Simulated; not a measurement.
**In4SnP3: a trial structure relaxed**

Aim: relax In4SnP3 from this start, VCu3S4 type (P-43m, No. 215), and see where it ends.

Computed with an electronic-structure code (DFT PBE, scalar-relativistic, plane waves, PAW, unless a step's input says otherwise).

### 1 The system as given

It takes space group P-43m (No. 215, cubic). Conventional cell: a = 5.851 Å, b = 5.851 Å, c = 5.851 Å, α = 90.00°, β = 90.00°, γ = 90.00°. In (site symmetry 3m) is surrounded by 1 Sn at 2.38 Å and 3 P at 2.49 Å. Sn (site symmetry -43m) is surrounded by 4 In at 2.38 Å. P (site symmetry -42m) has 4 In at 2.49 Å in its first shell of neighbours.

Coordinates:

```
In Sn P
1.0
     5.85115    0.00000    0.00000
     0.00000    5.85115    0.00000
     0.00000    0.00000    5.85115
In Sn P
4 1 3
Direct
  0.23500 0.23500 0.23500
  0.23500 0.76500 0.76500
  0.76500 0.76500 0.23500
  0.76500 0.23500 0.76500
  0.00000 0.00000 0.00000
  0.50000 0.00000 0.00000
  0.00000 0.50000 0.00000
  0.00000 0.00000 0.50000
```

### 2 A first look at the start

input.yaml reads:

```yaml
crystal:
  lattice:
    - [5.8511483371, 0.0, 0.0]
    - [0.0, 5.8511483371, 0.0]
    - [0.0, 0.0, 5.8511483371]
  atoms:
    - { symbol: In, position: [0.235, 0.235, 0.235] }
    - { symbol: In, position: [0.235, 0.765, 0.765] }
    - { symbol: In, position: [0.765, 0.765, 0.235] }
    - { symbol: In, position: [0.765, 0.235, 0.765] }
    - { symbol: Sn, position: [0.0, 0.0, 0.0] }
    - { symbol: P, position: [0.5, 0.0, 0.0] }
    - { symbol: P, position: [0.0, 0.5, 0.0] }
    - { symbol: P, position: [0.0, 0.0, 0.5] }
basis:
  ecutwfc: 420
kpoints:
  mp_grid: { grid: [4, 4, 4] }
hamiltonian:
  xc: pbe
scf:
  occupations: { method: gaussian, width: 0.1 }
  lower_state_search: "off"
output:
  forces: true
  stress: true
  eigenvalues: true
```

The run is started by

```bash
$ dft run input.yaml --threads 1 --pin off --max-ram 2560MiB --backend cpu --events-out ev --progress --plain --runs-dir out
```

Log (excerpt; [...] marks lines left out):

```text
[...]
SCF converged after 7 iterations
Free energy (F): -30673.082771 eV
[...]
E sigma→0 (E₀):  -30673.079592 eV
Entropy (-TS):   -0.006358 eV (-0.795 meV/atom)
Fermi energy:    9.257667 eV
[...]
--- Forces (eV/Å), atoms counted from 1 ---
  atom   1  In     4.38990580     4.38990580     4.38990580
  atom   2  In     4.38990580    -4.38990580    -4.38990580
  atom   3  In    -4.38990580    -4.38990580     4.38990580
  atom   4  In    -4.38990580     4.38990580    -4.38990580
  atom   5  Sn    -0.00000000     0.00000000    -0.00000000
  atom   6  P      0.00000000     0.00000000     0.00000000
  atom   7  P      0.00000000    -0.00000000    -0.00000000
  atom   8  P      0.00000000    -0.00000000     0.00000000
[...]
--- Stress (GPa, compression-positive) ---
       27.205122       0.000000       0.000000
        0.000000      27.205122       0.000000
        0.000000       0.000000      27.205122
  P = ⅓ Tr σ = 27.2051 GPa (272.051 kbar)
--- Band table (eV; the first three rows and the last of 10) ---
[...]
```

Wall time 7.7 s (1 thread of Arm Neoverse V2, shared host); peak memory 0.4 GiB.

The probe gives pressure 27.2 GPa, largest force 7.60 eV/Å, gap on this mesh none (metal). With stress or forces this large, a rough relaxation on a coarse mesh goes ahead of the careful one.

### 3 Coarse relaxation

input.yaml, as its differences from that of step 2:

```diff
@@ -27 +27,6 @@
   eigenvalues: true
+relax:
+  adjacent_minimum: "off"
+  f_tol: 0.04
+  max_steps: 70
+  cell: { stress_tol: 0.4 }
```

The run is started by

```bash
$ dft run input.yaml --threads 1 --pin off --max-ram 2560MiB --backend cpu --events-out ev --progress --plain --runs-dir out
```

Log:

```text
Warning: RAYON_NUM_THREADS=1 ignored (pool sized by the plan → 1); use --threads N
Engine: dft, aarch64-unknown-linux-gnu
Pseudopotentials: kind: paw
Pseudopotential: In, paw, valence charge 13, recommended cutoff 420 eV (normal), In.paw
Pseudopotential: Sn, paw, valence charge 14, recommended cutoff 420 eV (normal), Sn.paw
Pseudopotential: P, paw, valence charge 5, recommended cutoff 420 eV (normal), P.paw
Functional definition: PBE
  parameter kappa = 0.804
  parameter beta = 0.06672455060314922
  exchange = pbe_x(kappa = kappa, mu = beta*pi^2/3)
  correlation = pbe_c(beta = beta)
Crystal: 8 atoms, lattice volume = 200.320 Å³
Basis set: ecut = 420 eV, 3887 PW (Γ), exchange–correlation on 80×80×80 points (8 copies of the dense FFT grid, shifted against one another)
Bands: 49, of which v1, the nominal top of the filled ones, is band 41 counted from 1 (40 counted from 0)
Symmetry: 24 space group operations
Space group: P-43m (ITA 215), of the structure as read, at distance tolerance 5.9e-5 Å
k-points: 10 of 64 (time reversal used)
Non-local potential: In, projectors of the file, l = 0: 2, l = 1: 2, l = 2: 2, l = 3: 2
Non-local potential: Sn, projectors of the file, l = 0: 2, l = 1: 2, l = 2: 2, l = 3: 2
Non-local potential: P, projectors of the file, l = 0: 2, l = 1: 2, l = 2: 2
PAW form: soft (Blöchl's): semilocal exchange-correlation on the pseudo side does not see the compensation charge
PAW one-centre angular grid: In, 590 points (default); XC on 64 Gauss nodes
PAW one-centre angular grid: Sn, 590 points (default); XC on 64 Gauss nodes
PAW one-centre angular grid: P, 110 points (default); XC on 64 Gauss nodes
Initial density: superposition of atomic densities (neutral atoms: chi_scale 0, normalization atom), corrected by the library's trained network
Initial wavefunctions: pseudopotential atomic-orbital guess
Functional: x = pbe(κ = 0.804, μ = 0.2195149727645171), c = pbe(β = 0.06672455060314922)
SCF iter   1: F=—  HF=-30673.104055 eV  |F-HF|=—  |Δ(HF+E_count)|=         —  Δρ=3.45e-3  dr2=9.42e-2  ethr=1.77e-3  ⟨swp⟩=9.1  Hψ=2383  notcnv=0
preconditioner: auto → LDOS  [metal: Δε(μ)=0.068 eV  Ē_g=14.754 eV  σ=0.100 eV  W_gap=0.37  n_scr=32 (ndim 8)  ℏωp=23.6 eV  f_vac=0.032  D(μ)=1.43/eV (n_scr^D=6)  β→1.0]
SCF iter   2: F=—  HF=-30673.091736 eV  |F-HF|=—  |Δ(HF+E_count)|=   1.23e-2  Δρ=2.98e-3  dr2=2.65e-2  ethr=1.16e-4  ⟨swp⟩=2.0  Hψ=1038  notcnv=0  defer=18
preconditioner: auto → Resta (q_TF=auto, 2.346 Å⁻¹)  ε∞=3.6  [insulator: Δε(μ)=0.136 eV  Ē_g=14.752 eV  σ=0.100 eV  W_gap=0.65  n_scr=32 (ndim 8)  ℏωp=23.6 eV  f_vac=0.023  D(μ)=1.26/eV (n_scr^D=0)  ε∞_Penn≈3.6  β→0.5]
SCF iter   3: F=—  HF=-30673.082883 eV  |F-HF|=—  |Δ(HF+E_count)|=   8.85e-3  Δρ=6.19e-4  dr2=1.52e-3  ethr=3.28e-5  ⟨swp⟩=2.0  Hψ=892  notcnv=0  defer=18
SCF iter   4: F=—  HF=-30673.082748 eV  |F-HF|=—  |Δ(HF+E_count)|=   1.34e-4  Δρ=1.67e-4  dr2=1.08e-4  ethr=1.88e-6  ⟨swp⟩=2.9  Hψ=729  notcnv=0  defer=18
SCF iter   5: F=—  HF=-30673.082756 eV  |F-HF|=—  |Δ(HF+E_count)|=   7.84e-6  Δρ=5.44e-5  dr2=8.77e-6  ethr=1.33e-7  ⟨swp⟩=2.0  Hψ=881  notcnv=0  defer=18
SCF iter   6: F=—  HF=-30673.082771 eV  |F-HF|=—  |Δ(HF+E_count)|=   1.49e-5  Δρ=1.42e-5  dr2=4.73e-7  ethr=1.08e-8  ⟨swp⟩=2.0  Hψ=887  notcnv=0  defer=18
SCF iter   7: F=-30673.082771 eV  HF=-30673.082771 eV  |F-HF|=3.12e-8  |Δ(HF+E_count)|=   2.32e-7  Δρ=3.61e-6  dr2=3.85e-8  ethr=1.23e-10  ⟨swp⟩=13.4  Hψ=2480  notcnv=0
SCF 1 converged in 7 iterations: F = -30673.082771 eV  dr2 = 3.85e-8
relax step   1: F+E_penalty+E_count = -30673.08277138 eV  Δ(F+E_penalty+E_count) = +0.000e0 eV  max|allowed force component| = 4.390e0 eV/Å  Δτ_max = 0.0000 Å  P = +27.205 GPa  Ω = 200.320 Å³  (7 SCF iters, dr2 threshold 1.00e-7 eV, accepted)
Crystal: 8 atoms, lattice volume = 215.336 Å³
Basis set: ecut = 420 eV, 4169 PW (Γ), exchange–correlation on 80×80×80 points (8 copies of the dense FFT grid, shifted against one another)
Initial density: handed on by an earlier stage of this run
Initial wavefunctions: those handed on with the density
iter 1 solved again at ethr=2.68e-4 eV; its pass at ethr=3.10e-3 eV (dr2=2.17e-1 eV) is discarded
SCF iter   1: F=—  HF=-30678.778469 eV  |F-HF|=—  |Δ(HF+E_count)|=         —  Δρ=1.17e-2  dr2=2.21e-1  ethr=2.68e-4  ⟨swp⟩=1.7  Hψ=2615  notcnv=0
preconditioner: auto → LDOS  [insulator: Δε(μ)=0.298 eV  Ē_g=14.313 eV  σ=0.100 eV  W_gap=0.54  n_scr=32 (ndim 8)  ℏωp=22.8 eV  f_vac=0.025  D(μ)=2.83/eV (n_scr^D=18)  ε∞_Penn≈3.5  β→1.0]
SCF iter   2: F=—  HF=-30678.749068 eV  |F-HF|=—  |Δ(HF+E_count)|=   2.94e-2  Δρ=6.31e-3  dr2=8.14e-2  ethr=2.68e-4  ⟨swp⟩=2.9  Hψ=954  notcnv=0
SCF iter   3: F=—  HF=-30678.717996 eV  |F-HF|=—  |Δ(HF+E_count)|=   3.11e-2  Δρ=9.50e-4  dr2=1.68e-3  ethr=1.00e-4  ⟨swp⟩=2.0  Hψ=930  notcnv=0  defer=1
SCF iter   4: F=—  HF=-30678.717691 eV  |F-HF|=—  |Δ(HF+E_count)|=   3.06e-4  Δρ=1.31e-4  dr2=4.94e-5  ethr=2.08e-6  ⟨swp⟩=2.7  Hψ=919  notcnv=0  defer=1
SCF iter   5: F=—  HF=-30678.717667 eV  |F-HF|=—  |Δ(HF+E_count)|=   2.34e-5  Δρ=5.73e-5  dr2=6.26e-6  ethr=6.10e-8  ⟨swp⟩=2.5  Hψ=911  notcnv=0  defer=1
SCF iter   6: F=-30678.717666 eV  HF=-30678.717666 eV  |F-HF|=2.03e-7  |Δ(HF+E_count)|=   1.33e-6  Δρ=1.20e-5  dr2=2.85e-7  ethr=9.88e-10  ⟨swp⟩=10.7  Hψ=2510  notcnv=0
SCF 2 converged in 6 iterations: F = -30678.717666 eV  dr2 = 2.85e-7
relax step   2: F+E_penalty+E_count = -30678.71766606 eV  Δ(F+E_penalty+E_count) = -5.635e0 eV  max|allowed force component| = 1.768e0 eV/Å  Δτ_max = 0.1950 Å  P = +9.648 GPa  Ω = 215.336 Å³  energy of the carried Pulay correction = -5.339e-3 eV  (6 SCF iters, dr2 threshold 8.00e-7 eV, accepted)
Crystal: 8 atoms, lattice volume = 215.273 Å³
iter 1 solved again at ethr=1.80e-4 eV; its pass at ethr=3.10e-3 eV (dr2=1.46e-1 eV) is discarded
SCF iter   1: F=—  HF=-30680.467121 eV  |F-HF|=—  |Δ(HF+E_count)|=         —  Δρ=8.58e-3  dr2=1.45e-1  ethr=1.80e-4  ⟨swp⟩=2.0  Hψ=2687  notcnv=0
preconditioner: auto → Kerker (q_TF=auto, 2.318 Å⁻¹)  [metal: Δε(μ)=0.063 eV  Ē_g=14.015 eV  σ=0.100 eV  W_gap=0.34  n_scr=32 (ndim 8)  ℏωp=22.8 eV  f_vac=0.008  D(μ)=6.97/eV (n_scr^D=56)]
SCF iter   2: F=—  HF=-30680.438808 eV  |F-HF|=—  |Δ(HF+E_count)|=   2.83e-2  Δρ=4.01e-3  dr2=3.54e-2  ethr=1.79e-4  ⟨swp⟩=2.6  Hψ=849  notcnv=0
SCF iter   3: F=—  HF=-30680.433587 eV  |F-HF|=—  |Δ(HF+E_count)|=   5.22e-3  Δρ=8.24e-4  dr2=3.05e-3  ethr=4.37e-5  ⟨swp⟩=2.2  Hψ=828  notcnv=0
SCF iter   4: F=—  HF=-30680.433275 eV  |F-HF|=—  |Δ(HF+E_count)|=   3.11e-4  Δρ=1.98e-4  dr2=1.50e-4  ethr=3.77e-6  ⟨swp⟩=2.0  Hψ=622  notcnv=0
SCF iter   5: F=—  HF=-30680.433292 eV  |F-HF|=—  |Δ(HF+E_count)|=   1.64e-5  Δρ=8.86e-5  dr2=3.17e-5  ethr=1.86e-7  ⟨swp⟩=2.0  Hψ=904  notcnv=0
SCF iter   6: F=—  HF=-30680.433307 eV  |F-HF|=—  |Δ(HF+E_count)|=   1.52e-5  Δρ=3.49e-5  dr2=4.33e-6  ethr=3.91e-8  ⟨swp⟩=2.0  Hψ=918  notcnv=0
SCF iter   7: F=-30680.433309 eV  HF=-30680.433309 eV  |F-HF|=2.36e-7  |Δ(HF+E_count)|=   2.15e-6  Δρ=9.67e-6  dr2=2.99e-7  ethr=9.88e-10  ⟨swp⟩=9.9  Hψ=2451  notcnv=0
SCF 3 converged in 7 iterations: F = -30680.433309 eV  dr2 = 2.99e-7
relax step   3: F+E_penalty+E_count = -30680.43330935 eV  Δ(F+E_penalty+E_count) = -1.716e0 eV  max|allowed force component| = 8.829e-1 eV/Å  Δτ_max = 0.1891 Å  P = +3.632 GPa  Ω = 215.273 Å³  energy of the carried Pulay correction = -5.317e-3 eV  (7 SCF iters, dr2 threshold 8.00e-7 eV, accepted)
[... 12 lines left out ...]
relax step   4: F+E_penalty+E_count = -30681.41180108 eV  Δ(F+E_penalty+E_count) = -9.785e-1 eV  max|allowed force component| = 6.479e-1 eV/Å  Δτ_max = 0.1994 Å  P = +1.010 GPa  Ω = 207.916 Å³  energy of the carried Pulay correction = -2.750e-3 eV  (7 SCF iters, dr2 threshold 8.00e-7 eV, accepted)
[... 10 lines left out ...]
relax step   5: F+E_penalty+E_count = -30681.82924440 eV  Δ(F+E_penalty+E_count) = -4.174e-1 eV  max|allowed force component| = 1.410e-1 eV/Å  Δτ_max = 0.1966 Å  P = +0.174 GPa  Ω = 199.748 Å³  energy of the carried Pulay correction = +2.113e-4 eV  (6 SCF iters, dr2 threshold 8.00e-7 eV, accepted)
[... 10 lines left out ...]
relax step   6: F+E_penalty+E_count = -30681.83726074 eV  Δ(F+E_penalty+E_count) = -8.016e-3 eV  max|allowed force component| = 6.786e-2 eV/Å  Δτ_max = 0.0389 Å  P = -0.148 GPa  Ω = 202.349 Å³  energy of the carried Pulay correction = -7.449e-4 eV  (5 SCF iters, dr2 threshold 8.00e-7 eV, accepted)
[... 12 lines left out ...]
relax step   7: F+E_penalty+E_count = -30681.84154820 eV  Δ(F+E_penalty+E_count) = -4.287e-3 eV  max|allowed force component| = 3.089e-3 eV/Å  Δτ_max = 0.0136 Å  P = +0.069 GPa  Ω = 200.941 Å³  energy of the carried Pulay correction = -2.288e-4 eV  (6 SCF iters, dr2 threshold 2.88e-7 eV, accepted)
Initial wavefunctions: pseudopotential atomic-orbital guess (no wavefunctions were taken with the density)
iter 1 solved again at ethr=2.28e-7 eV; its pass at ethr=3.10e-3 eV (dr2=1.85e-4 eV) is discarded
SCF iter   1: F=—  HF=-30681.841691 eV  |F-HF|=—  |Δ(HF+E_count)|=         —  Δρ=4.93e-6  dr2=1.16e-8  ethr=2.28e-7  ⟨swp⟩=4.0  Hψ=3411  notcnv=0
eigensolver tolerance schedule: the retry pair's looser diagonalisation over-reported the residual by 15966.83 of it (diagonalisation noise at an unbounded share of the residual, at the tolerance the schedule requests for it); recorded, not acted on — ethr = c·dr2/N_el stays at c = 1.0e-1
preconditioner: auto → Resta (q_TF=auto, 2.345 Å⁻¹)  ε∞=3.9  [insulator: Δε(μ)=0.125 eV  Ē_g=13.960 eV  σ=0.100 eV  W_gap=0.55  n_scr=32 (ndim 8)  ℏωp=23.6 eV  f_vac=0.000  D(μ)=3.26/eV (n_scr^D=18)  ε∞_Penn≈3.9]
SCF iter   2: F=—  HF=-30681.841684 eV  |F-HF|=—  |Δ(HF+E_count)|=   7.20e-6  Δρ=2.12e-6  dr2=2.63e-9  ethr=1.43e-11  ⟨swp⟩=4.1  Hψ=1405  notcnv=0
iter 3 did not close the SCF: its close was put off for the readings that it lacked (scf_convergence_deferred on its scf_iter line)
SCF iter   3: F=-30681.841684 eV  HF=-30681.841684 eV  |F-HF|=4.58e-10  |Δ(HF+E_count)|=   2.32e-9  Δρ=8.52e-7  dr2=6.27e-10  ethr=3.25e-12  ⟨swp⟩=2.6  Hψ=916  notcnv=0
iter 4 did not close the SCF: its close was put off for the readings that it lacked (scf_convergence_deferred on its scf_iter line)
SCF iter   4: F=-30681.841684 eV  HF=-30681.841684 eV  |F-HF|=1.09e-11  |Δ(HF+E_count)|=  5.57e-10  Δρ=1.24e-7  dr2=4.07e-11  ethr=1.00e-12  ⟨swp⟩=2.0  Hψ=619  notcnv=0
iter 5 did not close the SCF: its close was put off for the readings that it lacked (scf_convergence_deferred on its scf_iter line)
SCF iter   5: F=-30681.841684 eV  HF=-30681.841684 eV  |F-HF|=0.00e0  |Δ(HF+E_count)|=  1.46e-11  Δρ=4.86e-8  dr2=6.16e-12  ethr=1.00e-12  ⟨swp⟩=1.2  Hψ=492  notcnv=0
iter 6 did not close the SCF: its close was put off for the readings that it lacked (scf_convergence_deferred on its scf_iter line)
SCF iter   6: F=-30681.841684 eV  HF=-30681.841684 eV  |F-HF|=3.64e-12  |Δ(HF+E_count)|=  7.28e-12  Δρ=8.28e-9  dr2=1.46e-13  ethr=1.00e-12  ⟨swp⟩=1.4  Hψ=494  notcnv=0
SCF iter   7: F=-30681.841684 eV  HF=-30681.841684 eV  |F-HF|=3.64e-12  |Δ(HF+E_count)|=    0.00e0  Δρ=1.82e-9  dr2=7.58e-15  ethr=1.00e-12  ⟨swp⟩=4.9  Hψ=1384  notcnv=0
SCF 8 converged in 7 iterations: F = -30681.841684 eV  dr2 = 7.58e-15
relax step   8: F+E_penalty+E_count = -30681.84168370 eV  Δ(F+E_penalty+E_count) = -1.355e-4 eV  max|allowed force component| = 3.087e-3 eV/Å  Δτ_max = 0.0000 Å  P = +0.047 GPa  Ω = 200.941 Å³  stress off target by 4.70e-2 GPa  SCF on the basis re-selected at this cell (its energy is not comparable with the rows above)  (7 SCF iters)
basis re-selected at this cell: Δ(F+E_penalty+E_count) = -1.355e-4 eV, ΔP = -0.022 GPa vs the last step (what re-selecting the basis moved, of the pressure what is left beyond the Pulay correction that the steps carried, after the strain that the cell walked since its last selection, with what the two solves' SCF thresholds leave and, on support functions, any second-order correction that the steps lacked; it is no measure of the basis error at this ecutwfc). This SCF's stress stands 4.70e-2 GPa from its target on what of the cell is left free (relax.cell.stress_tol is 4.00e-1 GPa) and its largest allowed force component is 3.09e-3 eV/Å (relax.f_tol is 4.00e-2 eV/Å): within both
SCF converged after 7 iterations
Free energy (F): -30681.841684 eV
Harris-Foulkes:  -30681.841684 eV  (|F-HF|=3.64e-12)
Internal energy: -30681.825396 eV  (E = F + TS)
E sigma→0 (E₀):  -30681.833540 eV
Entropy (-TS):   -0.016288 eV (-2.036 meV/atom)
Fermi energy:    8.667339 eV
--- Per-component energies (eV) ---
  E_band       = -255.270748
  E_kinetic    = 1357.570764
  E_local      = -6164.662816  (includes V_loc(G=0)·N_el)
  E_nonlocal   = 1535.531658
  E_hartree    = 2634.401989
  E_xc         = -1426.787439
  E_vxc        = -673.023392  (∫ρ·V_xc dr)
  E_paw        = -22456.622466  (= ΣΔE_a)
  E_vpaw       = -1579.491052  (= ΣTr[D̂ρ^β])
  E_aug_tail   = 0.000114  (compensation charges beyond the density's cutoff)
  E_ewald      = -6161.257200
  E_smearing   = -0.016288  (= −TS)
  E_closure    = 0.000000  (closes the sum)
  Σ components = -30681.841684   (vs F -30681.841684, Δ=0.00e0)
--- Forces (eV/Å), atoms counted from 1 ---
  atom   1  In     0.00308656     0.00308656     0.00308656
  atom   2  In     0.00308656    -0.00308656    -0.00308656
  atom   3  In    -0.00308656    -0.00308656     0.00308656
  atom   4  In    -0.00308656     0.00308656    -0.00308656
  atom   5  Sn    -0.00000000    -0.00000000    -0.00000000
  atom   6  P      0.00000000    -0.00000000     0.00000000
  atom   7  P      0.00000000     0.00000000     0.00000000
  atom   8  P      0.00000000     0.00000000     0.00000000
  max |Σ_I F_I| component: 5.45e-17 eV/Å
--- Stress (GPa, compression-positive) ---
        0.047023       0.000000      -0.000000
        0.000000       0.047023       0.000000
       -0.000000      -0.000000       0.047023
  P = ⅓ Tr σ = 0.0470 GPa (0.470 kbar)
--- Band table (eV; the first three rows and the last of 10) ---
  k-point 0: bands = ["-13.1428", "-13.1428", "-13.1387", "-13.1387", "-13.1387", "-6.2091", "-6.1946", "-6.1946", "-6.1085", "-6.1085", "-6.1085", "-5.9827", "-5.9827", "-5.9827", "-5.8969", "-5.8969", "-5.8840", "-5.8840", "-5.8840", "-5.8736", "-5.8736", "-5.8736", "-5.8422", "-5.8422", "-5.8422", "-3.4166", "-1.0664", "-1.0664", "2.1286", "2.5702", "2.5702", "2.5702", "3.8998", "5.8870", "5.8870", "5.8870", "6.2370", "6.2370", "6.2370", "9.0065", "9.0065", "9.4570", "9.4570", "9.4570", "10.2090", "10.2090", "10.2090", "11.0344", "12.7619"]
  k-point 1: bands = ["-13.1428", "-13.1417", "-13.1388", "-13.1388", "-13.1387", "-6.1992", "-6.1852", "-6.1614", "-6.1150", "-6.1054", "-6.1054", "-5.9914", "-5.9782", "-5.9782", "-5.9053", "-5.9016", "-5.8909", "-5.8909", "-5.8880", "-5.8865", "-5.8793", "-5.8793", "-5.8618", "-5.8374", "-5.8374", "-3.2177", "-1.4812", "-1.0175", "1.6776", "2.6903", "2.6903", "3.0913", "4.0499", "5.5192", "5.5192", "5.7276", "6.2782", "6.2782", "6.8405", "8.1772", "8.8921", "8.8921", "9.5169", "10.1295", "10.3419", "11.1772", "11.2476", "11.2476", "12.4905"]
  k-point 2: bands = ["-13.1428", "-13.1406", "-13.1389", "-13.1389", "-13.1387", "-6.1882", "-6.1734", "-6.1233", "-6.1127", "-6.1022", "-6.1022", "-6.0028", "-5.9732", "-5.9732", "-5.9552", "-5.9078", "-5.8976", "-5.8976", "-5.8908", "-5.8862", "-5.8843", "-5.8843", "-5.8670", "-5.8338", "-5.8338", "-2.8825", "-2.0233", "-0.9674", "1.9666", "2.2344", "2.8367", "2.8367", "5.1080", "5.1080", "5.3601", "5.9573", "6.2012", "6.4604", "6.4604", "8.0926", "8.4035", "8.4035", "10.2259", "10.2495", "10.7522", "11.1368", "11.8278", "12.7320", "12.7320"]
  k-point 9: bands = ["-13.1395", "-13.1395", "-13.1390", "-13.1390", "-13.1390", "-6.2054", "-6.1564", "-6.1564", "-6.1564", "-6.1009", "-6.1009", "-5.9952", "-5.9952", "-5.9952", "-5.9159", "-5.9159", "-5.9159", "-5.8877", "-5.8877", "-5.8877", "-5.8650", "-5.8650", "-5.8352", "-5.8352", "-5.8352", "-1.7454", "-1.7454", "-1.7454", "-0.2544", "2.3278", "2.7611", "2.7611", "2.7611", "7.1927", "7.1927", "7.3577", "7.3577", "7.3577", "8.5312", "8.5312", "8.5312", "9.2146", "9.8333", "9.8333", "9.8333", "10.8185", "10.8185", "10.8185", "11.7820"]
--- Relaxed structure (7 steps of the walk, 7 accepted, 1 SCFs on fresh bases) ---
  F+E_penalty+E_count = -30681.84168370 eV   max|allowed force component| = 3.087e-3 eV/Å   (the final SCF, on the basis selected at the relaxed cell)
  cell:  # Å, volume = 200.9410 Å³
    - [5.857192450355421, 2.4154371385856582e-33, -3.0493870428457115e-33]
    - [6.259272319258516e-34, 5.857192450355421, -5.496923013837823e-33]
    - [-2.5358057243424476e-33, -4.967292279131333e-33, 5.857192450355421]
  atoms:
    - { symbol: In, position: [0.3094855170525341, 0.3094855170525341, 0.3094855170525341] }
    - { symbol: In, position: [0.3094855170525341, 0.690514482947466, 0.690514482947466] }
    - { symbol: In, position: [0.690514482947466, 0.690514482947466, 0.3094855170525341] }
    - { symbol: In, position: [0.690514482947466, 0.3094855170525341, 0.690514482947466] }
    - { symbol: Sn, position: [-1.9641517128315354e-18, -8.153082581564859e-19, -6.670703930371247e-19] }
    - { symbol: P, position: [0.5, -8.153082581564852e-19, -6.670703930371255e-19] }
    - { symbol: P, position: [-1.964151712831533e-18, 0.5, -6.670703930371242e-19] }
    - { symbol: P, position: [-1.9641517128315334e-18, -8.153082581564859e-19, 0.5] }
```

Wall time 71 s (1 thread of Arm Neoverse V2, shared host); peak memory 0.42 GiB.

Relaxation path:

```csv
step,E - E(step 1) (eV/cell),largest force component (eV/Å),pressure (GPa),volume (Å³)
1,0.0000,4.3899,27.21,200.32
2,-5.6349,1.7681,9.65,215.34
3,-7.3505,0.8829,3.63,215.27
4,-8.3290,0.6479,1.01,207.92
5,-8.7465,0.1410,0.17,199.75
6,-8.7545,0.0679,-0.15,202.35
7,-8.7588,0.0031,0.07,200.94
8,-8.7589,0.0031,0.05,200.94
```

Step 1 is the start. Step 8 repeats the geometry before it on a plane-wave basis chosen anew for that cell, so its energy need not be comparable with the rows above.

|  | before | after | change |
| --- | --- | --- | --- |
| a (Å) | 5.851 | 5.857 | +0.1 % |
| b (Å) | 5.851 | 5.857 | +0.1 % |
| c (Å) | 5.851 | 5.857 | +0.1 % |
| volume (Å³/atom) | 25.04 | 25.12 | +0.3 % |
| shortest distance (Å) | 2.382 | 2.796 | +17.4 % |
| space group (0.01 Å) | P-43m | P-43m | same |

Forces and stress were held to the start's 24 operations: a distortion of lower symmetry was not tested.

(Continued in part 2 of 2.)
